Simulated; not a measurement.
# Cd2TeO: how the settings move a single-point run

Aim: see which settings change the result for Cd2TeO, by how much, and at what cost. The cell is built on a prototype (ordering on zincblende) and needn't be the phase found in nature.

Program: an electronic-structure code. Level of theory: reference: DFT, HSE06, plane waves, PAW. These are calculated values, not measurements.

### Step 1. The system as given

Symmetry: P-4m2, No. 115, tetragonal system. The conventional cell has a = 4.205 Å, b = 4.205 Å, c = 5.401 Å, α = 90.00°, β = 90.00°, γ = 90.00°. O (site symmetry -4m2) is surrounded by 4 Cd at 2.27 Å. Cd (site symmetry 2mm) has 2 O at 2.27 Å and 2 Te at 2.79 Å as nearest neighbours. Te (site symmetry -4m2) has 4 Cd at 2.79 Å as nearest neighbours.

Coordinates:

```
CELL_PARAMETERS angstrom
4.20513 0.00000 0.00000
0.00000 4.20513 0.00000
0.00000 0.00000 5.40071
ATOMIC_POSITIONS crystal
O 0.00000 0.00000 0.00000
Cd 0.00000 0.50000 0.83989
Te 0.50000 0.50000 0.50000
Cd 0.50000 0.00000 0.16011
```

### Step 2. Reference

The input, input.yaml:

```yaml
crystal:
  lattice:
    - [4.2051349867, 0.0, 0.0]
    - [0.0, 4.2051349867, 0.0]
    - [0.0, 0.0, 5.4007120652]
  atoms:
    - { symbol: O, position: [0.0, 0.0, 0.0] }
    - { symbol: Cd, position: [0.0, 0.5, 0.8398944457] }
    - { symbol: Te, position: [0.5, 0.5, 0.5] }
    - { symbol: Cd, position: [0.5, 0.0, 0.1601055543] }
kpoints:
  mp_grid: { grid: [4, 4, 2] }
hamiltonian:
  xc: hse06
scf:
  occupations: { method: fermi_dirac, width: 0.02 }
  n_extra_bands: 5
output:
  forces: true
  stress: true
  eigenvalues: true
```

Command:

```bash
dft run input.yaml --threads 4 --pin off --max-ram 3686MiB --backend cpu --events-out ev --progress --plain --runs-dir out
```

Output, shortened:

```text
Warning: output.stress: scf.convergence.dr2_threshold = 1e-7 eV (the SCF's general default) is looser than the 4e-10 eV advised for a printed stress (1e-10 eV for each atom of the cell: 4). What an SCF threshold leaves in a stress goes as its square root, and in the free energy as the [...]
Warning: output.stress: scf.exx.energy_threshold = 1e-6 eV is looser than the 4e-8 eV advised for a stress under a hybrid functional (1e-8 eV for each atom of the cell: 4). Every SCF of the exchange loop can meet its threshold on dr2 while the loop round them stops early: no threshold on [...]
Warning: RAYON_NUM_THREADS=4 ignored (pool sized by the plan → 4); use --threads N
scf.n_extra_bands = 5 over 31 filled bands (N_el = 62.0): the run solves 36 bands
[...]
Pseudopotentials: kind: paw
Pseudopotential: O, paw, valence charge 6, recommended cutoff 420 eV (normal), O.paw
Pseudopotential: Cd, paw, valence charge 20, recommended cutoff 420 eV (normal), Cd.paw
Pseudopotential: Te, paw, valence charge 16, recommended cutoff 420 eV (normal), Te.paw
Functional definition: HSE06
[...]
Crystal: 4 atoms, lattice volume = 95.502 Å³
Basis set: ecut = 420 eV, 1839 PW (Γ), exchange–correlation on 60×60×80 points (8 copies of the dense FFT grid, shifted against one another)
Bands: 36, of which v1, the nominal top of the filled ones, is band 31 counted from 1 (30 counted from 0)
Symmetry: 8 space group operations
Space group: P-4m2 (ITA 115), of the structure as read, at distance tolerance 4.6e-5 Å
k-points: 12 of 32
[...]
SCF iter   1: F=—  HF=-24055.987806 eV  |F-HF|=—  |Δ(HF+E_count)|=         —  Δρ=3.03e-3  dr2=9.34e-3  ethr=1.77e-3  ⟨swp⟩=8.4  Hψ=1789  notcnv=0
[...]
Frozen-core exchange: fock
[...]
SCF 2 stopped early in 9 iterations: F = -24067.595073 eV  dr2 = 1.21e-6
[...]
hybrid outer 1: dexx = +2.155e-2 eV, tail = 1.07e-4 eV
[...]
Frozen-core exchange: fock
[...]
SCF iter   9: F=-24067.595185 eV  HF=-24067.595185 eV  |F-HF|=3.64e-10  |Δ(HF+E_count)|=   7.21e-9  Δρ=7.22e-7  dr2=4.60e-10  ethr=2.08e-12 (applied; sched 1.00e-12)  ⟨swp⟩=4.0  Hψ=1104  notcnv=0
[...]
hybrid outer 2: dexx = +6.295e-7 eV, tail = 4.88e-8 eV, Δε = 2.44e-3 eV (about 8.02e-5 eV left of the loop's levels), ΔF = 5.11e-3 eV/Å (tail 8.98e-4)
hybrid SCF converged: 2 outer / 18 inner (+9 warm-up), last move |dexx| = 6.30e-7 eV, tail = 4.88e-8 eV
Stability not checked: this state was not tested for a lower state beside it, because the functional holds exact exchange (a hybrid, or Hartree-Fock), whose exchange loop this test does not read (fock_operator; see scf.lower_state_search)
Free energy (F): -24067.595185 eV
Frozen-core exchange: fock
[...]
E sigma→0 (E₀):  -24067.594312 eV
Entropy (-TS):   -0.001746 eV (-0.436 meV/atom)
Fermi energy:    8.496837 eV
[...]
--- Forces (eV/Å), atoms counted from 1 ---
  atom   1  O     -0.00000000     0.00000000     0.00000000
  atom   2  Cd    -0.00000000    -0.00000000    -0.06314785
  atom   3  Te     0.00000000     0.00000000    -0.00000000
  atom   4  Cd    -0.00000000     0.00000000     0.06314785
[...]
--- Stress (GPa, compression-positive) ---
       -0.082514       0.000000       0.000000
        0.000000      -0.082514       0.000000
        0.000000       0.000000       1.172178
  P = ⅓ Tr σ = 0.3357 GPa (3.357 kbar)
--- Band table (eV; the first three rows and the last of 12) ---
[...]
```

It took 37 s on 4 threads of Arm Neoverse N1, shared host; peak memory 1.2 GiB.

### Step 3. Variant: mp_grid.grid [4, 4, 4], xc pbe, accuracy low

Changes to input.yaml since step 2:

```diff
@@ -11,5 +11,5 @@
 kpoints:
-  mp_grid: { grid: [4, 4, 2] }
+  mp_grid: { grid: [4, 4, 4] }
 hamiltonian:
-  xc: hse06
+  xc: pbe
 scf:
@@ -21 +21,2 @@
   eigenvalues: true
+accuracy: low
```

Command:

```bash
dft run input.yaml --threads 4 --pin off --max-ram 3686MiB --backend cpu --events-out ev --progress --plain --runs-dir out
```

Output, shortened:

```text
Warning: RAYON_NUM_THREADS=4 ignored (pool sized by the plan → 4); use --threads N
scf.n_extra_bands = 5 over 31 filled bands (N_el = 62.0): the run solves 36 bands
[...]
Pseudopotentials: kind: paw
Pseudopotential: O, paw, valence charge 6, recommended cutoff 420 eV (normal), O.paw
Pseudopotential: Cd, paw, valence charge 20, recommended cutoff 420 eV (normal), Cd.paw
Pseudopotential: Te, paw, valence charge 16, recommended cutoff 420 eV (normal), Te.paw
Functional definition: PBE
[...]
Crystal: 4 atoms, lattice volume = 95.502 Å³
Basis set: ecut = 420 eV, 1839 PW (Γ), exchange–correlation on 60×60×80 points (8 copies of the dense FFT grid, shifted against one another)
Bands: 36, of which v1, the nominal top of the filled ones, is band 31 counted from 1 (30 counted from 0)
Symmetry: 8 space group operations
Space group: P-4m2 (ITA 115), of the structure as read, at distance tolerance 4.6e-5 Å
k-points: 18 of 64 (time reversal used)
[...]
SCF iter   1: F=—  HF=-24056.011313 eV  |F-HF|=—  |Δ(HF+E_count)|=         —  Δρ=1.80e-3  dr2=5.63e-3  ethr=1.77e-3  ⟨swp⟩=6.9  Hψ=2554  notcnv=0
[...]
SCF iter   7: F=-24056.010564 eV  HF=-24056.010564 eV  |F-HF|=8.10e-9  |Δ(HF+E_count)|=   2.46e-8  Δρ=3.98e-6  dr2=9.78e-9  ethr=1.61e-10  ⟨swp⟩=9.0  Hψ=2712  notcnv=0
[...]
SCF converged after 7 iterations
Free energy (F): -24056.010564 eV
[...]
E sigma→0 (E₀):  -24056.010043 eV
Entropy (-TS):   -0.001042 eV (-0.261 meV/atom)
Fermi energy:    8.983140 eV
[...]
--- Forces (eV/Å), atoms counted from 1 ---
  atom   1  O     -0.00000000     0.00000000     0.00000000
  atom   2  Cd    -0.00000000     0.00000000    -0.07361739
  atom   3  Te     0.00000000     0.00000000    -0.00000000
  atom   4  Cd    -0.00000000     0.00000000     0.07361739
[...]
--- Stress (GPa, compression-positive) ---
        2.213142       0.000000       0.000000
        0.000000       2.213142      -0.000000
        0.000000      -0.000000       1.856111
  P = ⅓ Tr σ = 2.0941 GPa (20.941 kbar)
--- Band table (eV; the first three rows and the last of 18) ---
[...]
```

It took 2.7 s on 4 threads of Arm Neoverse N1, shared host; peak memory 0.38 GiB.

After a change of functional the difference of the totals has no physical meaning; the pressure goes from 0.3 to 2.1 GPa. The k-point mesh and accuracy level changed too. Cost: 7 SCF cycles against 27, 2.7 s against 37 s.

### Step 4. Variant: exchange pbe, correlation pbe, coeff 0.05, omega 0.2078

Changes to input.yaml since step 2:

```diff
@@ -13,3 +13,6 @@
 hamiltonian:
-  xc: hse06
+  xc:
+    exchange: pbe
+    correlation: pbe
+    exx: { coeff: 0.05, omega: 0.2078 }
 scf:
```

Command:

```bash
dft run input.yaml --threads 4 --pin off --max-ram 3686MiB --backend cpu --events-out ev --progress --plain --runs-dir out
```

Output, shortened:

```text
Warning: output.stress: scf.convergence.dr2_threshold = 1e-7 eV (the SCF's general default) is looser than the 4e-10 eV advised for a printed stress (1e-10 eV for each atom of the cell: 4). What an SCF threshold leaves in a stress goes as its square root, and in the free energy as the [...]
Warning: output.stress: scf.exx.energy_threshold = 1e-6 eV is looser than the 4e-8 eV advised for a stress under a hybrid functional (1e-8 eV for each atom of the cell: 4). Every SCF of the exchange loop can meet its threshold on dr2 while the loop round them stops early: no threshold on [...]
Warning: RAYON_NUM_THREADS=4 ignored (pool sized by the plan → 4); use --threads N
scf.n_extra_bands = 5 over 31 filled bands (N_el = 62.0): the run solves 36 bands
[...]
Pseudopotentials: kind: paw
Pseudopotential: O, paw, valence charge 6, recommended cutoff 420 eV (normal), O.paw
Pseudopotential: Cd, paw, valence charge 20, recommended cutoff 420 eV (normal), Cd.paw
Pseudopotential: Te, paw, valence charge 16, recommended cutoff 420 eV (normal), Te.paw
Functional definition: unnamed
[...]
Crystal: 4 atoms, lattice volume = 95.502 Å³
[...]
SCF iter   3: F=-24058.280552 eV  HF=-24058.280552 eV  |F-HF|=2.55e-11  |Δ(HF+E_count)|=  3.06e-10  Δρ=5.53e-7  dr2=1.16e-10  ethr=2.01e-12  ⟨swp⟩=3.0  Hψ=999  notcnv=0
[...]
hybrid outer 2: dexx = +2.882e-10 eV, tail = 2.77e-10 eV, Δε = 1.53e-4 eV (about 8.42e-6 eV left of the loop's levels), ΔF = 2.42e-4 eV/Å (tail 1.33e-4)
hybrid SCF converged: 2 outer / 11 inner (+9 warm-up), last move |dexx| = 2.88e-10 eV, tail = 2.77e-10 eV
Stability not checked: this state was not tested for a lower state beside it, because the functional holds exact exchange (a hybrid, or Hartree-Fock), whose exchange loop this test does not read (fock_operator; see scf.lower_state_search)
Free energy (F): -24058.280552 eV
Frozen-core exchange: fock
[...]
E sigma→0 (E₀):  -24058.279665 eV
Entropy (-TS):   -0.001773 eV (-0.443 meV/atom)
Fermi energy:    8.887830 eV
[...]
--- Forces (eV/Å), atoms counted from 1 ---
  atom   1  O     -0.00000000    -0.00000000     0.00000000
  atom   2  Cd    -0.00000000    -0.00000000    -0.07718570
  atom   3  Te     0.00000000     0.00000000    -0.00000000
  atom   4  Cd    -0.00000000    -0.00000000     0.07718570
[...]
--- Stress (GPa, compression-positive) ---
        1.526190       0.000000       0.000000
        0.000000       1.526190       0.000000
        0.000000       0.000000       2.405038
  P = ⅓ Tr σ = 1.8191 GPa (18.191 kbar)
--- Band table (eV; the first three rows and the last of 12) ---
[...]
```

Wall time 29 s (4 threads of Arm Neoverse N1, shared host); peak memory 1.2 GiB.

After a change of functional the difference of the totals has no physical meaning; the pressure goes from 0.3 to 1.8 GPa. At this fixed cell a higher pressure means that this functional prefers a larger volume than the reference.

### Step 5. Changed: exchange pbe, correlation pbe, coeff 0.05, omega 0.1

Changes to input.yaml since step 2:

```diff
@@ -13,3 +13,3 @@
 hamiltonian:
-  xc: hse06
+  xc: { exchange: pbe, correlation: pbe, exx: { coeff: 0.05, omega: 0.1 } }
 scf:
```

Command:

```bash
dft run input.yaml --threads 4 --pin off --max-ram 3686MiB --backend cpu --events-out ev --progress --plain --runs-dir out
```

Output, shortened:

```text
Warning: output.stress: scf.convergence.dr2_threshold = 1e-7 eV (the SCF's general default) is looser than the 4e-10 eV advised for a printed stress (1e-10 eV for each atom of the cell: 4). What an SCF threshold leaves in a stress goes as its square root, and in the free energy as the [...]
Warning: output.stress: scf.exx.energy_threshold = 1e-6 eV is looser than the 4e-8 eV advised for a stress under a hybrid functional (1e-8 eV for each atom of the cell: 4). Every SCF of the exchange loop can meet its threshold on dr2 while the loop round them stops early: no threshold on [...]
Warning: RAYON_NUM_THREADS=4 ignored (pool sized by the plan → 4); use --threads N
scf.n_extra_bands = 5 over 31 filled bands (N_el = 62.0): the run solves 36 bands
[...]
Pseudopotentials: kind: paw
Pseudopotential: O, paw, valence charge 6, recommended cutoff 420 eV (normal), O.paw
Pseudopotential: Cd, paw, valence charge 20, recommended cutoff 420 eV (normal), Cd.paw
Pseudopotential: Te, paw, valence charge 16, recommended cutoff 420 eV (normal), Te.paw
Functional definition: unnamed
[...]
Crystal: 4 atoms, lattice volume = 95.502 Å³
[...]
SCF iter   4: F=-24058.293635 eV  HF=-24058.293635 eV  |F-HF|=9.97e-10  |Δ(HF+E_count)|=   3.78e-9  Δρ=1.03e-6  dr2=1.27e-9  ethr=1.88e-11  ⟨swp⟩=4.1  Hψ=917  notcnv=0  defer=1
[...]
hybrid outer 2: dexx = +4.653e-10 eV, tail = 2.69e-9 eV, Δε = 2.91e-4 eV (about 4.41e-5 eV left of the loop's levels), ΔF = 2.06e-4 eV/Å (tail 3.84e-4)
hybrid SCF converged: 2 outer / 10 inner (+9 warm-up), last move |dexx| = 4.65e-10 eV, tail = 2.69e-9 eV
Stability not checked: this state was not tested for a lower state beside it, because the functional holds exact exchange (a hybrid, or Hartree-Fock), whose exchange loop this test does not read (fock_operator; see scf.lower_state_search)
Free energy (F): -24058.293635 eV
Frozen-core exchange: fock
[...]
E sigma→0 (E₀):  -24058.292757 eV
Entropy (-TS):   -0.001756 eV (-0.439 meV/atom)
Fermi energy:    8.869460 eV
[...]
--- Forces (eV/Å), atoms counted from 1 ---
  atom   1  O     -0.00000000     0.00000000     0.00000000
  atom   2  Cd    -0.00000000     0.00000000    -0.07829109
  atom   3  Te     0.00000000    -0.00000000    -0.00000000
  atom   4  Cd    -0.00000000    -0.00000000     0.07829109
[...]
--- Stress (GPa, compression-positive) ---
        1.494326       0.000000       0.000000
        0.000000       1.494326       0.000000
        0.000000       0.000000       2.374577
  P = ⅓ Tr σ = 1.7877 GPa (17.877 kbar)
--- Band table (eV; the first three rows and the last of 12) ---
[...]
```

It took 31 s on 4 threads of Arm Neoverse N1, shared host; peak memory 1.2 GiB.

Total energies don't compare across a change of functional; the pressure goes from 0.3 to 1.8 GPa. At this fixed cell a higher pressure means that this functional prefers a larger volume than the reference.

### Step 6. A further run, with the input changed

Changes to input.yaml since step 2:

```diff
@@ -17,2 +17,4 @@
   n_extra_bands: 5
+  convergence: { dr2_threshold: 0.0001 }
+  max_iter: 94
 output:
```

Command:

```bash
dft run input.yaml --threads 4 --pin off --max-ram 3686MiB --backend cpu --events-out ev --progress --plain --runs-dir out
```

Output, shortened:

```text
Warning: scf.convergence.dr2_threshold = 1e-4 eV is looser than this run's default, which is 1e-7 eV or tighter. The error in the forces grows as the threshold's square root, so leave the key out unless less accurate forces are enough
Warning: output.stress: scf.convergence.dr2_threshold = 1e-4 eV is looser than the 4e-10 eV advised for a printed stress (1e-10 eV for each atom of the cell: 4). What an SCF threshold leaves in a stress goes as its square root, and in the free energy as the threshold itself, and one [...]
Warning: output.stress: scf.exx.energy_threshold = 1e-6 eV is looser than the 4e-8 eV advised for a stress under a hybrid functional (1e-8 eV for each atom of the cell: 4). Every SCF of the exchange loop can meet its threshold on dr2 while the loop round them stops early: no threshold on [...]
Warning: RAYON_NUM_THREADS=4 ignored (pool sized by the plan → 4); use --threads N
scf.n_extra_bands = 5 over 31 filled bands (N_el = 62.0): the run solves 36 bands
[...]
Pseudopotentials: kind: paw
Pseudopotential: O, paw, valence charge 6, recommended cutoff 420 eV (normal), O.paw
Pseudopotential: Cd, paw, valence charge 20, recommended cutoff 420 eV (normal), Cd.paw
Pseudopotential: Te, paw, valence charge 16, recommended cutoff 420 eV (normal), Te.paw
[...]
Frozen-core exchange: fock
[...]
SCF iter   2: F=-24067.595185 eV  HF=-24067.595185 eV  |F-HF|=6.33e-10  |Δ(HF+E_count)|=  2.33e-10  Δρ=1.30e-6  dr2=7.93e-10  ethr=3.73e-12  ⟨swp⟩=4.0  Hψ=1087  notcnv=0
[...]
hybrid outer 3: dexx = +7.317e-10 eV, tail = 1.80e-9 eV, Δε = 1.65e-4 eV (about 4.21e-5 eV left of the loop's levels), ΔF = 2.28e-4 eV/Å (tail 1.11e-4)
hybrid SCF converged: 3 outer / 21 inner (+6 warm-up), last move |dexx| = 7.32e-10 eV, tail = 1.80e-9 eV
Stability not checked: this state was not tested for a lower state beside it, because the functional holds exact exchange (a hybrid, or Hartree-Fock), whose exchange loop this test does not read (fock_operator; see scf.lower_state_search)
Free energy (F): -24067.595185 eV
Frozen-core exchange: fock
[...]
E sigma→0 (E₀):  -24067.594312 eV
Entropy (-TS):   -0.001746 eV (-0.436 meV/atom)
Fermi energy:    8.496829 eV
[...]
--- Forces (eV/Å), atoms counted from 1 ---
  atom   1  O     -0.00000000     0.00000000     0.00000000
  atom   2  Cd    -0.00000000     0.00000000    -0.06313221
  atom   3  Te     0.00000000     0.00000000    -0.00000000
  atom   4  Cd    -0.00000000     0.00000000     0.06313221
[...]
--- Stress (GPa, compression-positive) ---
       -0.077666       0.000000       0.000000
        0.000000      -0.077666       0.000000
        0.000000       0.000000       1.176886
  P = ⅓ Tr σ = 0.3405 GPa (3.405 kbar)
--- Band table (eV; the first three rows and the last of 12) ---
[...]
```

It took 41 s on 4 threads of Arm Neoverse N1, shared host; peak memory 1.2 GiB.

### Step 7. A look at that input

This run ends as converged, with warnings (filled band counts differ across k points, force scf threshold loose, stress exchange threshold loose). Its log warns: «scf.convergence.dr2_threshold = 1e-4 eV is looser than this run's default, which is 1e-7 eV or tighter. The error in the forces grows as the threshold's square root ...»

The threshold asked is loose, but the program put off the close and ended at dr2 = 8.0e-10, so little accuracy was lost here.

The way back: delete scf.convergence.dr2_threshold (the default then holds).

Energy and cycle count are those of the reference, so the change (convergence setting) left the result and the number of cycles as they were.

### Step 8. Side by side

```csv
run,ending,energy change,pressure (GPa),gap (eV),force (eV/Å),cycles,time
reference,converged,0,0.3,0.00,0.06,27,37 s
"1: mp_grid.grid [4, 4, 4], xc pbe, accuracy low",converged,not comparable,2.1,0.00,0.07,7,2.7 s
"2: exchange pbe, correlation pbe, coeff 0.05, omega 0.2078",converged,not comparable,1.8,0.00,0.08,20,29 s
"3: exchange pbe, correlation pbe, coeff 0.05, omega 0.1",converged,not comparable,1.8,0.00,0.08,19,31 s
4: dr2_threshold 0.0001,converged,0.0 meV/atom,0.3,0.00,0.06,27,41 s
```

Residual by cycle in the longest SCF loop of each run; runs are numbered as in the table. The quantity is the density residual dr2, in eV.

```csv
cycle,reference,run 1,run 2,run 3,run 4
1,0.00934,0.00563,0.00854,0.00854,3.8e-4
2,0.0129,0.0031,0.0125,0.0125,2.1e-4
3,8.9e-4,0.00301,7.5e-4,7.5e-4,2.2e-4
4,4.5e-5,4.5e-4,4.0e-5,4.0e-5,9.2e-6
5,2.6e-6,2.7e-5,2.0e-6,2.0e-6,3.5e-6
6,2.3e-7,4.1e-7,2.5e-7,2.5e-7,3.3e-6
7,3.6e-8,9.8e-9,3.0e-8,3.0e-8,1.1e-7
8,1.2e-9,-,1.9e-9,1.9e-9,8.0e-8
9,1.1e-10,-,1.0e-10,1.0e-10,9.0e-8
10,-,-,-,-,1.2e-8
11,-,-,-,-,7.1e-10
12,-,-,-,-,1.8e-11
```

«dr2_threshold 0.0001» leaves the energy as it was. Of the variants the dearest is «dr2_threshold 0.0001» (41 s), the cheapest «mp_grid.grid [4, 4, 4], xc pbe, accuracy low» (2.7 s), on a shared host.
